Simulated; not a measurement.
This script for a single point in a Gaussian basis of CHClI, SMILES Cl[CH]I with the Python package of the program (0.2.0) holds a mistake.

Script `run_energy.py`:
```python
# -*- coding: utf-8 -*-
import sys

import dft as az
from ase import Atoms
import numpy as np

config = {
    "basis_set": "x2c-TZVPPall",
    "functional": "pbe0",
}

atoms = Atoms(["Cl", "C", "I", "H"], positions=[
    (-1.5137, 0.0804, -0.5749),
    (0.0533, 0.157, -0.0462),
    (0.8823, -1.4072, 0.8393),
    (0.6336, 1.1095, -0.2386),
])
geometry = az.Crystal.molecule_from_ase(atoms)

calculation = (
    geometry.calculation()
    .basis(gaussian=config["basis_set"])
    .functional(config["functional"])
    .spin("collinear", total=1)
    .forces()
)
try:
    summary = calculation.run().report
except az.DftError as error:
    sys.exit(f"{type(error).__name__}: {error}")

print("reference energy %16.6f eV" % summary["reference_energy_ev"])
print("total energy     %16.6f eV" % summary["etot"])
print("occupied orbitals outside the frozen core (up, down):", summary["n_occupied"], " frozen:", summary["n_frozen"], " virtual:", summary["n_virtual"])

symbols = [site.symbol for site in geometry.cartesian_sites]
print("forces (eV/A)")
for symbol, f in zip(symbols, summary["forces_ev_ang"]):
    print(f"  {symbol:2s} {f[0]:9.4f} {f[1]:9.4f} {f[2]:9.4f}")

charges = summary["charge_distribution"]
print("dipole moment", round(4.803205 * float(np.linalg.norm(charges["dipole_moment_e_ang"])), 3), "D")
print("Mulliken:", [(s, round(q, 3)) for s, q in zip(symbols, charges["mulliken_charges_e"])])
```

Output of `python run_energy.py`:
```text
reference energy   -207229.698238 eV
Traceback (most recent call last):
  File "run_energy.py", line 34, in <module>
    print("total energy     %16.6f eV" % summary["etot"])
                                         ~~~~~~~^^^^^^^^
KeyError: 'etot'
```

Why does it end like this?

The fault: the report has no such key (the free energy stands under free_energy_ev). The change:

```diff
--- before
+++ after
@@ -33,3 +33,3 @@
 print("reference energy %16.6f eV" % summary["reference_energy_ev"])
-print("total energy     %16.6f eV" % summary["etot"])
+print("total energy     %16.6f eV" % summary["free_energy_ev"])
 print("occupied orbitals outside the frozen core (up, down):", summary["n_occupied"], " frozen:", summary["n_frozen"], " virtual:", summary["n_virtual"])
```

With that change:

Running `python run_energy.py` prints:
```text
reference energy   -207229.698238 eV
total energy       -207229.698238 eV
occupied orbitals outside the frozen core (up, down): [39, 38]  frozen: 0  virtual: [108, 109]
forces (eV/A)
  Cl   -0.9723    0.1206   -0.3924
  C     1.0325    2.2671   -0.5396
  I     0.7282   -0.9682    0.6222
  H    -0.7884   -1.4195    0.3099
dipole moment 0.651 D
Mulliken: [('Cl', -0.025), ('C', -0.229), ('I', 0.154), ('H', 0.1)]
```

Total energies depend on the basis set; only differences at equal settings carry meaning. The geometry is a force-field or estimated start, not a minimum of this method, and the basis set is short of its limit. The species is open-shell (spin multiplicity 2). Wall time of the script: 12 s on 1 thread of Arm Neoverse V1, on a shared host, peak memory 0.54 GiB.

(A comment or docstring line of the script was reworded after the run, the code is as it ran; lines on the test bed's own set-up are left out of the output.)
